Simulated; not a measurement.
# Hf2GeN: one candidate of a structure search

Aim: relax a trial structure of Hf2GeN and see where it ends.

Program: an electronic-structure code. Level of theory: DFT PBE, scalar-relativistic, plane waves, PAW. These are calculated values, not measurements.

## (1) The system as given

The structure is tetragonal, space group P4/mmm (No. 123). The conventional cell has a = 4.455 Å, b = 4.455 Å, c = 3.777 Å, α = 90.00°, β = 90.00°, γ = 90.00°. Hf (site symmetry mmm) is surrounded by 2 N at 2.23 Å. Ge (site symmetry 4/mmm) has 8 Hf at 2.92 Å as nearest neighbours. N (site symmetry 4/mmm) has 4 Hf at 2.23 Å as nearest neighbours.

Structure file:

```cif
data_structure
_symmetry_space_group_name_H-M 'P 1'
_symmetry_Int_Tables_number 1
_cell_length_a 4.4550
_cell_length_b 4.4550
_cell_length_c 3.7772
_cell_angle_alpha 90.000
_cell_angle_beta 90.000
_cell_angle_gamma 90.000
_cell_volume 74.97
loop_
_atom_site_label
_atom_site_type_symbol
_atom_site_fract_x
_atom_site_fract_y
_atom_site_fract_z
_atom_site_occupancy
Hf1 Hf 0.50000 0.00000 0.00000 1
Hf2 Hf 0.00000 0.50000 0.00000 1
Ge1 Ge 0.50000 0.50000 0.50000 1
N1 N 0.00000 0.00000 0.00000 1
```

The cell is invented: antiperovskite family, infinite layers (P4/mmm, No. 123). The dimensions are guesses.

## (2) A first look at the guess

input.yaml reads:

```yaml
crystal:
  lattice:
    - [4.455, 0.0, 0.0]
    - [0.0, 4.455, 0.0]
    - [0.0, 0.0, 3.77723113]
  atoms:
    - { symbol: Hf, position: [0.5, 0.0, 0.0] }
    - { symbol: Hf, position: [0.0, 0.5, 0.0] }
    - { symbol: Ge, position: [0.5, 0.5, 0.5] }
    - { symbol: "N", position: [0.0, 0.0, 0.0] }
basis:
  ecutwfc: 420
kpoints:
  mp_grid: { grid: [4, 4, 4] }
hamiltonian:
  xc: pbe
scf:
  occupations: { method: gaussian, width: 0.1 }
  lower_state_search: "off"
output:
  forces: true
  stress: true
  eigenvalues: true
```

Run with:

```sh
dft run input.yaml --threads 1 --pin off --max-ram 2048MiB --backend cpu --events-out ev --progress --plain --runs-dir out
```

Standard output, cut to the lines that bear on the results:

```text
[...]
SCF converged after 7 iterations
Free energy (F): -36124.931813 eV
[...]
E sigma→0 (E₀):  -36124.929301 eV
Entropy (-TS):   -0.005022 eV (-1.256 meV/atom)
Fermi energy:    15.254870 eV
[...]
--- Forces (eV/Å), atoms counted from 1 ---
  atom   1  Hf     0.00000000    -0.00000000    -0.00000000
  atom   2  Hf     0.00000000    -0.00000000     0.00000000
  atom   3  Ge    -0.00000000    -0.00000000    -0.00000000
  atom   4  N      0.00000000     0.00000000     0.00000000
[...]
--- Stress (GPa, compression-positive) ---
      -11.452181      -0.000000      -0.000000
       -0.000000     -11.452181      -0.000000
       -0.000000      -0.000000      -4.307256
  P = ⅓ Tr σ = -9.0705 GPa (-90.705 kbar)
--- Band table (eV; the first three rows and the last of 18) ---
[...]
```

Wall time 2.8 s (1 thread of AMD EPYC 7R43 (Zen 3), shared host); peak memory 0.43 GiB.

Read-out: pressure -9.1 GPa, largest force 0.00 eV/Å, gap on this mesh none (metal). A cheap, loose relaxation comes first.

## (3) A loose first relaxation

Edit input.yaml of step 2 so:

```diff
@@ -23 +23,6 @@
   eigenvalues: true
+relax:
+  adjacent_minimum: "off"
+  f_tol: 0.04
+  max_steps: 70
+  cell: { stress_tol: 0.4 }
```

Run with:

```sh
dft run input.yaml --threads 1 --pin off --max-ram 2048MiB --backend cpu --events-out ev --progress --plain --runs-dir out
```

Standard output:

```text
Warning: RAYON_NUM_THREADS=1 ignored (pool sized by the plan → 1); use --threads N
Engine: dft, x86_64-unknown-linux-gnu
Pseudopotentials: kind: paw
Pseudopotential: Hf, paw, valence charge 26, recommended cutoff 420 eV (normal), Hf.paw
Pseudopotential: Ge, paw, valence charge 14, recommended cutoff 420 eV (normal), Ge.paw
Pseudopotential: N, paw, valence charge 5, recommended cutoff 420 eV (normal), N.paw
Functional definition: PBE
  parameter kappa = 0.804
  parameter beta = 0.06672455060314922
  exchange = pbe_x(kappa = kappa, mu = beta*pi^2/3)
  correlation = pbe_c(beta = beta)
Crystal: 4 atoms, lattice volume = 74.967 Å³
Basis set: ecut = 420 eV, 1485 PW (Γ), exchange–correlation on 60×60×54 points (8 copies of the dense FFT grid, shifted against one another)
Bands: 43, of which v1, the nominal top of the filled ones, is band 36 counted from 1 (35 counted from 0)
Symmetry: 16 space group operations
Space group: P4/mmm (ITA 123), of the structure as read, at distance tolerance 4.2e-5 Å
k-points: 18 of 64
Non-local potential: Hf, projectors of the file, l = 0: 3, l = 1: 2, l = 2: 2, l = 3: 3
Non-local potential: Ge, projectors of the file, l = 0: 2, l = 1: 2, l = 2: 3, l = 3: 1
Non-local potential: N, projectors of the file, l = 0: 2, l = 1: 2, l = 2: 1
PAW form: soft (Blöchl's): semilocal exchange-correlation on the pseudo side does not see the compensation charge
PAW one-centre angular grid: Hf, 590 points (default); XC on 64 Gauss nodes
PAW one-centre angular grid: Ge, 590 points (default); XC on 64 Gauss nodes
PAW one-centre angular grid: N, 110 points (default); XC on 64 Gauss nodes
Initial density: superposition of atomic densities (neutral atoms: chi_scale 0, normalization atom), corrected by the library's trained network
Initial wavefunctions: pseudopotential atomic-orbital guess
Functional: x = pbe(κ = 0.804, μ = 0.2195149727645171), c = pbe(β = 0.06672455060314922)
SCF iter   1: F=—  HF=-36124.947806 eV  |F-HF|=—  |Δ(HF+E_count)|=         —  Δρ=7.53e-3  dr2=6.83e-2  ethr=1.77e-3  ⟨swp⟩=5.1  Hψ=2379  notcnv=0
preconditioner: auto → LDOS  [insulator: Δε(μ)=0.252 eV  Ē_g=18.340 eV  σ=0.100 eV  W_gap=0.86  n_scr=26 (ndim 8)  ℏωp=35.1 eV  f_vac=0.036  D(μ)=0.90/eV (n_scr^D=4)  ε∞_Penn≈4.7  β→1.0]
SCF iter   2: F=—  HF=-36124.942660 eV  |F-HF|=—  |Δ(HF+E_count)|=   5.15e-3  Δρ=7.93e-3  dr2=5.68e-2  ethr=9.62e-5  ⟨swp⟩=2.0  Hψ=1407  notcnv=0  defer=29
SCF iter   3: F=—  HF=-36124.931735 eV  |F-HF|=—  |Δ(HF+E_count)|=   1.09e-2  Δρ=1.15e-3  dr2=1.04e-3  ethr=8.00e-5  ⟨swp⟩=2.0  Hψ=1191  notcnv=0  defer=29
SCF iter   4: F=—  HF=-36124.931687 eV  |F-HF|=—  |Δ(HF+E_count)|=   4.76e-5  Δρ=2.40e-4  dr2=3.47e-5  ethr=1.47e-6  ⟨swp⟩=2.0  Hψ=1143  notcnv=0  defer=29
SCF iter   5: F=—  HF=-36124.931815 eV  |F-HF|=—  |Δ(HF+E_count)|=   1.27e-4  Δρ=1.20e-4  dr2=7.73e-6  ethr=4.89e-8  ⟨swp⟩=2.1  Hψ=1383  notcnv=0  defer=25
SCF iter   6: F=—  HF=-36124.931812 eV  |F-HF|=—  |Δ(HF+E_count)|=   2.44e-6  Δρ=3.50e-5  dr2=4.57e-7  ethr=1.09e-8  ⟨swp⟩=2.0  Hψ=1378  notcnv=0  defer=25
SCF iter   7: F=-36124.931813 eV  HF=-36124.931813 eV  |F-HF|=1.45e-8  |Δ(HF+E_count)|=   4.93e-7  Δρ=9.06e-6  dr2=2.61e-8  ethr=1.41e-10  ⟨swp⟩=9.3  Hψ=3358  notcnv=0
SCF 1 converged in 7 iterations: F = -36124.931813 eV  dr2 = 2.61e-8
relax step   1: F+E_penalty+E_count = -36124.93181260 eV  Δ(F+E_penalty+E_count) = +0.000e0 eV  max|allowed force component| = 2.016e-28 eV/Å  Δτ_max = 0.0000 Å  P = -9.071 GPa  Ω = 74.967 Å³  (7 SCF iters, dr2 threshold 1.00e-7 eV, accepted)
Crystal: 4 atoms, lattice volume = 65.040 Å³
Basis set: ecut = 420 eV, 1245 PW (Γ), exchange–correlation on 60×60×54 points (8 copies of the dense FFT grid, shifted against one another)
Initial density: handed on by an earlier stage of this run
Initial wavefunctions: those handed on with the density
iter 1 solved again at ethr=2.31e-4 eV; its pass at ethr=3.10e-3 eV (dr2=1.64e-1 eV) is discarded
SCF iter   1: F=—  HF=-36124.945527 eV  |F-HF|=—  |Δ(HF+E_count)|=         —  Δρ=1.39e-2  dr2=1.65e-1  ethr=2.31e-4  ⟨swp⟩=1.1  Hψ=3443  notcnv=0
preconditioner: auto → LDOS  [insulator: Δε(μ)=0.324 eV  Ē_g=18.591 eV  σ=0.100 eV  W_gap=0.54  n_scr=26 (ndim 8)  ℏωp=37.7 eV  f_vac=0.015  D(μ)=1.66/eV (n_scr^D=10)  ε∞_Penn≈5.1  β→1.0]
SCF iter   2: F=—  HF=-36124.905061 eV  |F-HF|=—  |Δ(HF+E_count)|=   4.05e-2  Δρ=6.72e-3  dr2=2.05e-2  ethr=2.31e-4  ⟨swp⟩=2.0  Hψ=1404  notcnv=0
SCF iter   3: F=—  HF=-36124.899164 eV  |F-HF|=—  |Δ(HF+E_count)|=   5.90e-3  Δρ=1.52e-3  dr2=1.07e-3  ethr=2.89e-5  ⟨swp⟩=2.0  Hψ=1463  notcnv=0  defer=13
SCF iter   4: F=—  HF=-36124.898261 eV  |F-HF|=—  |Δ(HF+E_count)|=   9.03e-4  Δρ=3.55e-4  dr2=6.81e-5  ethr=1.51e-6  ⟨swp⟩=2.0  Hψ=1236  notcnv=0  defer=13
SCF iter   5: F=—  HF=-36124.898460 eV  |F-HF|=—  |Δ(HF+E_count)|=   2.00e-4  Δρ=9.67e-5  dr2=3.15e-6  ethr=9.59e-8  ⟨swp⟩=2.1  Hψ=1316  notcnv=0  defer=13
SCF iter   6: F=—  HF=-36124.898459 eV  |F-HF|=—  |Δ(HF+E_count)|=   1.33e-6  Δρ=4.43e-5  dr2=1.25e-6  ethr=5.63e-10  ⟨swp⟩=8.7  Hψ=3566  notcnv=0
SCF iter   7: F=-36124.898459 eV  HF=-36124.898459 eV  |F-HF|=8.22e-8  |Δ(HF+E_count)|=   2.68e-7  Δρ=1.65e-5  dr2=6.52e-8  ethr=5.63e-10  ⟨swp⟩=3.9  Hψ=3352  notcnv=0
SCF 2 converged in 7 iterations: F = -36124.898459 eV  dr2 = 6.52e-8
relax step   2: F+E_penalty+E_count = -36124.89845864 eV  Δ(F+E_penalty+E_count) = +3.335e-2 eV  max|allowed force component| = 2.307e-29 eV/Å  Δτ_max = 0.0000 Å  P = +13.173 GPa  Ω = 65.040 Å³  energy of the carried Pulay correction = +1.095e-2 eV  (7 SCF iters, dr2 threshold 4.00e-7 eV, rejected (line search))
Crystal: 4 atoms, lattice volume = 70.975 Å³
Basis set: ecut = 420 eV, 1381 PW (Γ), exchange–correlation on 60×60×54 points (8 copies of the dense FFT grid, shifted against one another)
iter 1 solved again at ethr=8.60e-5 eV; its pass at ethr=3.10e-3 eV (dr2=6.10e-2 eV) is discarded
SCF iter   1: F=—  HF=-36125.100913 eV  |F-HF|=—  |Δ(HF+E_count)|=         —  Δρ=8.04e-3  dr2=6.16e-2  ethr=8.60e-5  ⟨swp⟩=1.1  Hψ=3436  notcnv=0
preconditioner: auto → Resta (q_TF=auto, 2.728 Å⁻¹)  ε∞=4.8  [insulator: Δε(μ)=0.284 eV  Ē_g=18.482 eV  σ=0.100 eV  W_gap=0.88  n_scr=26 (ndim 8)  ℏωp=36.1 eV  f_vac=0.044  D(μ)=0.81/eV (n_scr^D=0)  ε∞_Penn≈4.8]
SCF iter   2: F=—  HF=-36125.088095 eV  |F-HF|=—  |Δ(HF+E_count)|=   1.28e-2  Δρ=3.27e-3  dr2=1.33e-2  ethr=8.60e-5  ⟨swp⟩=2.0  Hψ=1263  notcnv=0
preconditioner: auto → LDOS  [insulator: Δε(μ)=0.272 eV  Ē_g=18.452 eV  σ=0.100 eV  W_gap=0.88  n_scr=26 (ndim 8)  ℏωp=36.1 eV  f_vac=0.042  D(μ)=0.82/eV (n_scr^D=4)  ε∞_Penn≈4.8  β→1.0]
SCF iter   3: F=—  HF=-36125.085281 eV  |F-HF|=—  |Δ(HF+E_count)|=   2.81e-3  Δρ=1.65e-3  dr2=2.41e-3  ethr=1.88e-5  ⟨swp⟩=2.0  Hψ=1181  notcnv=0
SCF iter   4: F=—  HF=-36125.084926 eV  |F-HF|=—  |Δ(HF+E_count)|=   3.54e-4  Δρ=3.76e-4  dr2=1.26e-4  ethr=3.40e-6  ⟨swp⟩=2.1  Hψ=1237  notcnv=0
SCF iter   5: F=—  HF=-36125.084886 eV  |F-HF|=—  |Δ(HF+E_count)|=   4.02e-5  Δρ=1.43e-4  dr2=1.17e-5  ethr=1.77e-7  ⟨swp⟩=2.0  Hψ=1359  notcnv=0
SCF iter   6: F=—  HF=-36125.085097 eV  |F-HF|=—  |Δ(HF+E_count)|=   2.11e-4  Δρ=4.62e-5  dr2=1.30e-6  ethr=1.64e-8  ⟨swp⟩=2.0  Hψ=1416  notcnv=0
SCF iter   7: F=—  HF=-36125.085096 eV  |F-HF|=—  |Δ(HF+E_count)|=   1.36e-6  Δρ=9.58e-6  dr2=3.37e-8  ethr=1.83e-9  ⟨swp⟩=2.0  Hψ=1256  notcnv=0
SCF iter   8: F=-36125.085096 eV  HF=-36125.085096 eV  |F-HF|=2.36e-9  |Δ(HF+E_count)|=   1.81e-8  Δρ=2.97e-6  dr2=2.04e-9  ethr=3.61e-12  ⟨swp⟩=4.0  Hψ=3524  notcnv=0
SCF 3 converged in 8 iterations: F = -36125.085096 eV  dr2 = 2.04e-9
relax step   3: F+E_penalty+E_count = -36125.08509577 eV  Δ(F+E_penalty+E_count) = -1.533e-1 eV  max|allowed force component| = 5.759e-29 eV/Å  Δτ_max = 0.0000 Å  P = -1.132 GPa  Ω = 70.975 Å³  energy of the carried Pulay correction = +4.321e-3 eV  (8 SCF iters, accepted)
Crystal: 4 atoms, lattice volume = 70.176 Å³
Basis set: ecut = 420 eV, 1373 PW (Γ), exchange–correlation on 60×60×54 points (8 copies of the dense FFT grid, shifted against one another)
iter 1 solved again at ethr=6.81e-7 eV; its pass at ethr=3.10e-3 eV (dr2=4.84e-4 eV) is discarded
SCF iter   1: F=—  HF=-36125.088003 eV  |F-HF|=—  |Δ(HF+E_count)|=         —  Δρ=7.11e-4  dr2=3.96e-4  ethr=6.81e-7  ⟨swp⟩=2.9  Hψ=3411  notcnv=0
preconditioner: auto → LDOS  [insulator: Δε(μ)=0.193 eV  Ē_g=18.467 eV  σ=0.100 eV  W_gap=0.82  n_scr=26 (ndim 8)  ℏωp=36.3 eV  f_vac=0.034  D(μ)=0.97/eV (n_scr^D=4)  ε∞_Penn≈4.9  β→1.0]
SCF iter   2: F=—  HF=-36125.088182 eV  |F-HF|=—  |Δ(HF+E_count)|=   1.79e-4  Δρ=3.46e-4  dr2=1.19e-4  ethr=5.58e-7  ⟨swp⟩=2.0  Hψ=1273  notcnv=0
SCF iter   3: F=—  HF=-36125.088144 eV  |F-HF|=—  |Δ(HF+E_count)|=   3.83e-5  Δρ=1.21e-4  dr2=1.38e-5  ethr=1.67e-7  ⟨swp⟩=2.0  Hψ=1273  notcnv=0
SCF iter   4: F=—  HF=-36125.088136 eV  |F-HF|=—  |Δ(HF+E_count)|=   8.15e-6  Δρ=2.37e-5  dr2=5.34e-7  ethr=1.94e-8  ⟨swp⟩=2.0  Hψ=1265  notcnv=0
SCF iter   5: F=-36125.088136 eV  HF=-36125.088136 eV  |F-HF|=9.32e-8  |Δ(HF+E_count)|=   3.86e-8  Δρ=9.23e-6  dr2=6.09e-8  ethr=5.63e-10  ⟨swp⟩=4.8  Hψ=2795  notcnv=0
SCF 4 converged in 5 iterations: F = -36125.088136 eV  dr2 = 6.09e-8
relax step   4: F+E_penalty+E_count = -36125.08813575 eV  Δ(F+E_penalty+E_count) = -3.040e-3 eV  max|allowed force component| = 5.916e-29 eV/Å  Δτ_max = 0.0000 Å  P = +0.184 GPa  Ω = 70.176 Å³  energy of the carried Pulay correction = +5.152e-3 eV  (5 SCF iters, dr2 threshold 4.00e-7 eV, accepted)
Basis set: ecut = 420 eV, 1373 PW (Γ), exchange–correlation on 60×60×50 points (8 copies of the dense FFT grid, shifted against one another)
Initial wavefunctions: pseudopotential atomic-orbital guess (no wavefunctions were taken with the density)
iter 1 solved again at ethr=7.24e-8 eV; its pass at ethr=3.10e-3 eV (dr2=5.14e-5 eV) is discarded
SCF iter   1: F=—  HF=-36125.083758 eV  |F-HF|=—  |Δ(HF+E_count)|=         —  Δρ=1.93e-4  dr2=4.50e-6  ethr=7.24e-8  ⟨swp⟩=3.5  Hψ=4536  notcnv=0
preconditioner: auto → LDOS  [insulator: Δε(μ)=0.202 eV  Ē_g=18.471 eV  σ=0.100 eV  W_gap=0.83  n_scr=26 (ndim 8)  ℏωp=36.3 eV  f_vac=0.029  D(μ)=0.94/eV (n_scr^D=4)  ε∞_Penn≈4.9  β→1.0]
SCF iter   2: F=—  HF=-36125.083957 eV  |F-HF|=—  |Δ(HF+E_count)|=   1.99e-4  Δρ=1.42e-4  dr2=1.33e-5  ethr=6.33e-9  ⟨swp⟩=3.0  Hψ=1684  notcnv=0
SCF iter   3: F=—  HF=-36125.083947 eV  |F-HF|=—  |Δ(HF+E_count)|=   1.06e-5  Δρ=2.96e-5  dr2=6.21e-7  ethr=6.33e-9  ⟨swp⟩=2.9  Hψ=1552  notcnv=0
SCF iter   4: F=—  HF=-36125.083946 eV  |F-HF|=—  |Δ(HF+E_count)|=   4.69e-7  Δρ=7.63e-6  dr2=5.01e-8  ethr=8.75e-10  ⟨swp⟩=2.0  Hψ=1415  notcnv=0
SCF iter   5: F=-36125.083946 eV  HF=-36125.083946 eV  |F-HF|=1.46e-10  |Δ(HF+E_count)|=   1.87e-8  Δρ=1.23e-6  dr2=3.49e-10  ethr=3.61e-12  ⟨swp⟩=3.4  Hψ=3430  notcnv=0
SCF 5 converged in 5 iterations: F = -36125.083946 eV  dr2 = 3.49e-10
relax step   5: F+E_penalty+E_count = -36125.08394612 eV  Δ(F+E_penalty+E_count) = +4.190e-3 eV  max|allowed force component| = 5.443e-29 eV/Å  Δτ_max = 0.0000 Å  P = +0.115 GPa  Ω = 70.176 Å³  stress off target by 3.20e-1 GPa  SCF on the basis re-selected at this cell (its energy is not comparable with the rows above)  (5 SCF iters)
basis re-selected at this cell: Δ(F+E_penalty+E_count) = +4.190e-3 eV, ΔP = -0.070 GPa vs the last step (what re-selecting the basis moved, of the pressure what is left beyond the Pulay correction that the steps carried, after the strain that the cell walked since its last selection, with what the two solves' SCF thresholds leave and, on support functions, any second-order correction that the steps lacked; it is no measure of the basis error at this ecutwfc). The dense FFT grid was sized anew with the basis: this SCF ran on 30×30×25 points, the steps before it on 30×30×27, so part of this shift can come from that change (see relax.cell in the input reference). This SCF's stress stands 3.20e-1 GPa from its target on what of the cell is left free (relax.cell.stress_tol is 4.00e-1 GPa) and its largest allowed force component is 5.44e-29 eV/Å (relax.f_tol is 4.00e-2 eV/Å): within both
SCF converged after 5 iterations
Free energy (F): -36125.083946 eV
Harris-Foulkes:  -36125.083946 eV  (|F-HF|=1.46e-10)
Internal energy: -36125.079243 eV  (E = F + TS)
E sigma→0 (E₀):  -36125.081595 eV
Entropy (-TS):   -0.004703 eV (-1.176 meV/atom)
Fermi energy:    16.464909 eV
--- Per-component energies (eV) ---
  E_band       = -119.024773
  E_kinetic    = 1087.453373
  E_local      = -13534.400442  (includes V_loc(G=0)·N_el)
  E_nonlocal   = -2023.720796
  E_hartree    = 6255.156197
  E_xc         = -735.806715
  E_vxc        = -673.672925  (∫ρ·V_xc dr)
  E_paw        = -16001.816861  (= ΣΔE_a)
  E_vpaw       = 2515.002423  (= ΣTr[D̂ρ^β])
  E_aug_tail   = 0.000349  (compensation charges beyond the density's cutoff)
  E_ewald      = -11171.944348
  E_smearing   = -0.004703  (= −TS)
  E_closure    = 0.000000  (closes the sum)
  Σ components = -36125.083946   (vs F -36125.083946, Δ=0.00e0)
--- Forces (eV/Å), atoms counted from 1 ---
  atom   1  Hf     0.00000000     0.00000000     0.00000000
  atom   2  Hf    -0.00000000     0.00000000     0.00000000
  atom   3  Ge     0.00000000     0.00000000     0.00000000
  atom   4  N     -0.00000000     0.00000000     0.00000000
  max |Σ_I F_I| component: 8.52e-29 eV/Å
--- Stress (GPa, compression-positive) ---
        0.011760      -0.000000      -0.000000
       -0.000000       0.011760       0.000000
       -0.000000       0.000000       0.320316
  P = ⅓ Tr σ = 0.1146 GPa (1.146 kbar)
--- Band table (eV; the first three rows and the last of 18) ---
  k-point 0: bands = ["-45.8214", "-45.7583", "-14.7487", "-14.7487", "-14.5869", "-14.4636", "-14.2048", "-14.2048", "-7.5725", "-7.5725", "-7.5615", "-7.5483", "-7.5263", "1.6490", "4.1825", "4.1934", "4.1934", "4.2199", "4.2423", "4.2423", "4.2453", "4.2677", "4.2931", "4.2972", "4.2972", "4.3064", "4.3317", "4.3317", "6.3093", "13.9481", "13.9481", "14.3562", "14.7488", "14.7888", "15.9889", "16.7111", "16.7111", "17.1367", "17.1367", "17.6847", "20.1752", "20.1752", "20.3156"]
  k-point 1: bands = ["-45.8203", "-45.7573", "-14.7452", "-14.7452", "-14.6361", "-14.5040", "-14.2024", "-14.2024", "-7.5664", "-7.5664", "-7.5530", "-7.5430", "-7.5260", "1.7353", "4.1735", "4.1984", "4.1984", "4.2160", "4.2438", "4.2445", "4.2445", "4.2618", "4.2927", "4.2981", "4.2981", "4.3041", "4.3325", "4.3325", "6.9983", "12.4363", "13.7826", "13.7826", "14.7284", "14.8813", "14.8813", "14.9233", "17.3473", "17.3835", "19.1376", "19.1376", "20.5359", "20.5359", "21.0676"]
  k-point 2: bands = ["-45.8192", "-45.7563", "-14.7416", "-14.7416", "-14.6847", "-14.5440", "-14.2000", "-14.2000", "-7.5602", "-7.5602", "-7.5444", "-7.5378", "-7.5256", "1.8204", "4.1652", "4.2034", "4.2034", "4.2121", "4.2422", "4.2468", "4.2468", "4.2570", "4.2924", "4.2991", "4.2991", "4.3020", "4.3333", "4.3333", "8.2683", "10.3772", "13.3969", "13.3969", "14.0360", "14.4912", "14.4912", "15.0670", "18.7702", "18.7702", "19.4247", "20.7283", "21.2094", "21.3208", "22.3143"]
  k-point 17: bands = ["-45.7874", "-45.7874", "-14.8684", "-14.8374", "-14.6068", "-14.6068", "-14.2302", "-14.0356", "-7.5759", "-7.5759", "-7.5451", "-7.5430", "-7.5272", "3.2131", "4.1909", "4.1932", "4.1932", "4.2198", "4.2321", "4.2664", "4.2664", "4.2792", "4.2794", "4.2916", "4.2916", "4.3551", "4.3663", "4.7712", "7.7281", "10.6993", "10.6993", "11.7524", "13.6907", "14.8406", "14.8406", "16.1837", "16.1837", "19.2211", "20.2191", "20.2588", "20.3389", "20.3389", "21.3176"]
--- Relaxed structure (4 steps of the walk, 3 accepted, 1 SCFs on fresh bases) ---
  F+E_penalty+E_count = -36125.08394612 eV   max|allowed force component| = 5.443e-29 eV/Å   (the final SCF, on the basis selected at the relaxed cell)
  cell:  # Å, volume = 70.1762 Å³
    - [4.345716354611006, -4.069695013174482e-34, -1.729620380599155e-33]
    - [1.2209085039523446e-33, 4.345716354611006, -1.0174237532936207e-33]
    - [-1.293954435468722e-33, -8.626362903124813e-34, 3.715924546735481]
  atoms:
    - { symbol: Hf, position: [0.49999999999999994, 1.7627929649772254e-34, 5.260614408390713e-35] }
    - { symbol: Hf, position: [-4.824408240277152e-35, 0.49999999999999994, 1.8298871699797342e-35] }
    - { symbol: Ge, position: [0.49999999999999994, 0.49999999999999994, 0.5000000000000001] }
    - { symbol: N, position: [-4.752638439284184e-35, -1.1187645448903477e-36, -4.979284816271384e-37] }
```

It took 17 s on 1 thread of AMD EPYC 7R43 (Zen 3), shared host; peak memory 0.46 GiB.

Relaxation path:

```
step  energy from step 1 (eV/cell)  largest force component (eV/Å)  pressure (GPa)  volume (Å³)
   1                        0.0000                          0.0000           -9.07        74.97
   2                        0.0334                          0.0000           13.17        65.04
   3                       -0.1533                          0.0000           -1.13        70.98
   4                       -0.1563                          0.0000            0.18        70.18
   5                       -0.1521                          0.0000            0.11        70.18
```

Step 1 is the start. Step 5 repeats the geometry before it on a plane-wave basis chosen anew for that cell, so its energy need not be comparable with the rows above. Step 2 was tried and not accepted.

|  | before | after | change |
| --- | --- | --- | --- |
| a (Å) | 4.455 | 4.346 | -2.5 % |
| b (Å) | 4.455 | 4.346 | -2.5 % |
| c (Å) | 3.777 | 3.716 | -1.6 % |
| volume (Å³/atom) | 18.74 | 17.54 | -6.4 % |
| shortest distance (Å) | 2.228 | 2.173 | -2.5 % |
| space group (0.01 Å) | P4/mmm | P4/mmm | same |

The run keeps the 16 symmetry operations of the start, so it could not have lowered the symmetry.

(Continued in part 2 of 2.)
